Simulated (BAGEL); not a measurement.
**SiP2H5F (SMILES F[SiH](P)P): HF/3-21G (density fitting with qzvpp-jkfit)**

What is the vertical ionisation energy of SiP2H5F at HF/3-21G (density fitting with qzvpp-jkfit)? 

The results are computed with BAGEL 1.2.2.

## Step 1: The system as given

SiP2H5F has 9 atoms, charge 0, and is taken as a singlet. SMILES: `F[SiH](P)P`. The coordinates come from a GFN2-xTB relaxation. This is one conformer, not always the lowest.

Bond lengths: F1–Si2 1.621 Å, Si2–P3 2.259 Å, Si2–P4 2.247 Å, Si2–H5 1.459 Å, P3–H6 1.388 Å, P3–H7 1.385 Å, P4–H8 1.384 Å, P4–H9 1.387 Å. Some angles: F1–Si2–P3 110.1°, F1–Si2–P4 104.8°, P3–Si2–P4 117.5°, F1–Si2–H5 102.2°, P3–Si2–H5 109.6°, P4–Si2–H5 111.4°, Si2–P3–H6 94.7°, Si2–P3–H7 93.6°, Si2–P4–H8 93.7°, Si2–P4–H9 95.9°.

## Step 2: A single-point energy at HF/3-21G (density fitting with qzvpp-jkfit)

The input, input.json:

```json
{ "bagel" : [

{
  "title" : "molecule",
  "basis" : "3-21g",
  "df_basis" : "qzvpp-jkfit",
  "angstrom" : true,
  "geometry" : [
    { "atom" : "F", "xyz" : [      -0.760290,       0.773220,      -1.722020 ] },
    { "atom" : "Si", "xyz" : [      -0.136480,      -0.299010,      -0.678160 ] },
    { "atom" : "P", "xyz" : [       1.800070,       0.487030,       0.180000 ] },
    { "atom" : "P", "xyz" : [      -1.805300,      -0.739370,       0.760640 ] },
    { "atom" : "H", "xyz" : [       0.139290,      -1.442590,      -1.540680 ] },
    { "atom" : "H", "xyz" : [       1.207560,       1.557580,       0.834590 ] },
    { "atom" : "H", "xyz" : [       2.085900,       1.253290,      -0.937600 ] },
    { "atom" : "H", "xyz" : [      -1.119530,      -1.769520,       1.381260 ] },
    { "atom" : "H", "xyz" : [      -1.411210,       0.179370,       1.721980 ] }
  ]
},

{
  "title" : "hf"
},

{
  "title" : "print",
  "file" : "orbitals.molden",
  "orbitals" : true
}

]}
```

Launch:

```console
$ BAGEL_NUM_THREADS=1 BAGEL input.json > input.out
```

The program printed:

```text
* using 1 threads per process

  ===============================================================
  ===============================================================

  *** Geometry ***

  { "atom" : "F", "xyz" : [     -1.436740,      1.461174,     -3.254146 ] },
  { "atom" : "Si", "xyz" : [     -0.257910,     -0.565047,     -1.281537 ] },
  { "atom" : "P", "xyz" : [      3.401639,      0.920353,      0.340151 ] },
  { "atom" : "P", "xyz" : [     -3.411523,     -1.397207,      1.437401 ] },
  { "atom" : "H", "xyz" : [      0.263220,     -2.726100,     -2.911463 ] },
  { "atom" : "H", "xyz" : [      2.281958,      2.943400,      1.577147 ] },
  { "atom" : "H", "xyz" : [      3.941780,      2.368375,     -1.771807 ] },
  { "atom" : "H", "xyz" : [     -2.115605,     -3.343908,      2.610203 ] },
  { "atom" : "H", "xyz" : [     -2.666800,      0.338960,      3.254071 ] },

  Number of auxiliary basis functions:      551

  Since a DF basis is specified, we compute 2- and 3-index integrals:
    o Being stored without compression. Storage requirement is 0.015 GB

  Number of basis functions:       58
  Number of electrons      :       58

    * METHOD: MOLECULE                             0.25

  *** RHF ***

  === Nuclear Repulsion ===
   277.3062603611

      * DIIS with orbital gradients will be used.

  === RHF iteration (3-21g) ===
      0      -1067.10246431          0.01783457           0.06
      1      -1067.19421883          0.01036102           0.06
      2      -1067.22141865          0.00103847           0.06
      3      -1067.22231866          0.00021831           0.06
      4      -1067.22237838          0.00007061           0.06
      5      -1067.22238504          0.00001221           0.06
      6      -1067.22238522          0.00000245           0.06
      7      -1067.22238523          0.00000056           0.06
      8      -1067.22238523          0.00000021           0.06
      9      -1067.22238523          0.00000008           0.06
     10      -1067.22238523          0.00000002           0.06
     11      -1067.22238523          0.00000001           0.06
    * SCF iteration converged.

    * Permanent dipole moment:
           (   -0.407731,     0.141098,    -0.467376) a.u.

    * METHOD: HF                                   0.85

    * METHOD: PRINT                                0.01

  ===============================================================
```

Wall time 1.2 s (1 thread of Arm Neoverse V1, shared host); peak memory 0.1 GiB.

## Step 3: The doublet cation

The input, hf.json:

```json
{ "bagel": [

{
  "title": "molecule",
  "basis": "3-21g",
  "df_basis": "qzvpp-jkfit",
  "angstrom": true,
  "geometry": [
    { "atom": "F", "xyz": [   -0.760290,    0.773220,   -1.722020 ] },
    { "atom": "Si", "xyz": [   -0.136480,   -0.299010,   -0.678160 ] },
    { "atom": "P", "xyz": [    1.800070,    0.487030,    0.180000 ] },
    { "atom": "P", "xyz": [   -1.805300,   -0.739370,    0.760640 ] },
    { "atom": "H", "xyz": [    0.139290,   -1.442590,   -1.540680 ] },
    { "atom": "H", "xyz": [    1.207560,    1.557580,    0.834590 ] },
    { "atom": "H", "xyz": [    2.085900,    1.253290,   -0.937600 ] },
    { "atom": "H", "xyz": [   -1.119530,   -1.769520,    1.381260 ] },
    { "atom": "H", "xyz": [   -1.411210,    0.179370,    1.721980 ] }
  ]
},
{ "title": "uhf", "charge": 1, "nopen": 1 },
{ "title": "print", "file": "orbitals.molden", "orbitals": true }

]}
```

Launch:

```console
$ BAGEL_NUM_THREADS=1 BAGEL hf.json > hf.out
```

The program printed:

```text
* using 1 threads per process

  ===============================================================
  ===============================================================

  *** Geometry ***

  { "atom" : "F", "xyz" : [     -1.436740,      1.461174,     -3.254146 ] },
  { "atom" : "Si", "xyz" : [     -0.257910,     -0.565047,     -1.281537 ] },
  { "atom" : "P", "xyz" : [      3.401639,      0.920353,      0.340151 ] },
  { "atom" : "P", "xyz" : [     -3.411523,     -1.397207,      1.437401 ] },
  { "atom" : "H", "xyz" : [      0.263220,     -2.726100,     -2.911463 ] },
  { "atom" : "H", "xyz" : [      2.281958,      2.943400,      1.577147 ] },
  { "atom" : "H", "xyz" : [      3.941780,      2.368375,     -1.771807 ] },
  { "atom" : "H", "xyz" : [     -2.115605,     -3.343908,      2.610203 ] },
  { "atom" : "H", "xyz" : [     -2.666800,      0.338960,      3.254071 ] },

  Number of auxiliary basis functions:      551

  Since a DF basis is specified, we compute 2- and 3-index integrals:
    o Being stored without compression. Storage requirement is 0.015 GB

  Number of basis functions:       58
  Number of electrons      :       58

    * METHOD: MOLECULE                             0.25

  *** Open-shell HF ***

  === Nuclear Repulsion ===
   277.3062603611

      * DIIS with orbital gradients will be used.

  === UHF iteration (3-21g) ===
      0      -1066.72798533          0.03713825           0.12
      1      -1066.84169438          0.02341503           0.11
      2      -1066.86701815          0.01465971           0.11
      3      -1066.88056595          0.00087586           0.12
      4      -1066.88147415          0.00053377           0.11
      5      -1066.88193751          0.00046839           0.12
      6      -1066.88239665          0.00042491           0.11
      7      -1066.88301741          0.00038245           0.11
      8      -1066.88404191          0.00026541           0.11
      9      -1066.88423797          0.00026959           0.11
     10      -1066.88459300          0.00025654           0.12
     11      -1066.88454129          0.00027727           0.11
     12      -1066.88464196          0.00015307           0.12
     13      -1066.88466147          0.00002172           0.12
     14      -1066.88466275          0.00002013           0.12
     15      -1066.88466307          0.00000403           0.12
     16      -1066.88466318          0.00000200           0.12
     17      -1066.88466320          0.00000102           0.12
     18      -1066.88466321          0.00000055           0.12
     19      -1066.88466321          0.00000014           0.12
     20      -1066.88466321          0.00000008           0.12
     21      -1066.88466321          0.00000005           0.11
     22      -1066.88466321          0.00000004           0.12
     23      -1066.88466321          0.00000003           0.12
     24      -1066.88466321          0.00000002           0.12
     25      -1066.88466321          0.00000001           0.11
     26      -1066.88466321          0.00000001           0.12
    * SCF iteration converged.

    * S^2 (UHF) is 0.7732

    * Permanent dipole moment:
           (    1.105755,     0.890562,    -1.598585) a.u.

    * METHOD: UHF                                  3.29

    * METHOD: PRINT                                0.01

  ===============================================================
```

Run time: 3.9 s. Hardware: 1 thread of Arm Neoverse V1, shared host; peak memory 0.1 GiB.

## Step 4: Results

Level: HF/3-21G (density fitting with qzvpp-jkfit).

| quantity | value |
| --- | --- |
| singlet SiP2H5F: total energy | -1067.22239 Eh |
| singlet SiP2H5F: dipole moment | 1.62 D |
| singlet SiP2H5F: HOMO energy | -10.09 eV |
| singlet SiP2H5F: LUMO energy | 2.99 eV |
| singlet SiP2H5F: HOMO–LUMO gap | 13.08 eV |
| doublet cation: total energy | -1066.88466 Eh |
| doublet cation: ⟨S²⟩ | 0.773 |
| vertical ionisation energy (to the doublet cation) | 9.190 eV |

What this shows: Removing an electron at fixed nuclei costs 9.19 eV (887 kJ/mol). −ε(HOMO) before ionisation, 10.09 eV, is 0.90 eV above this ionisation energy.
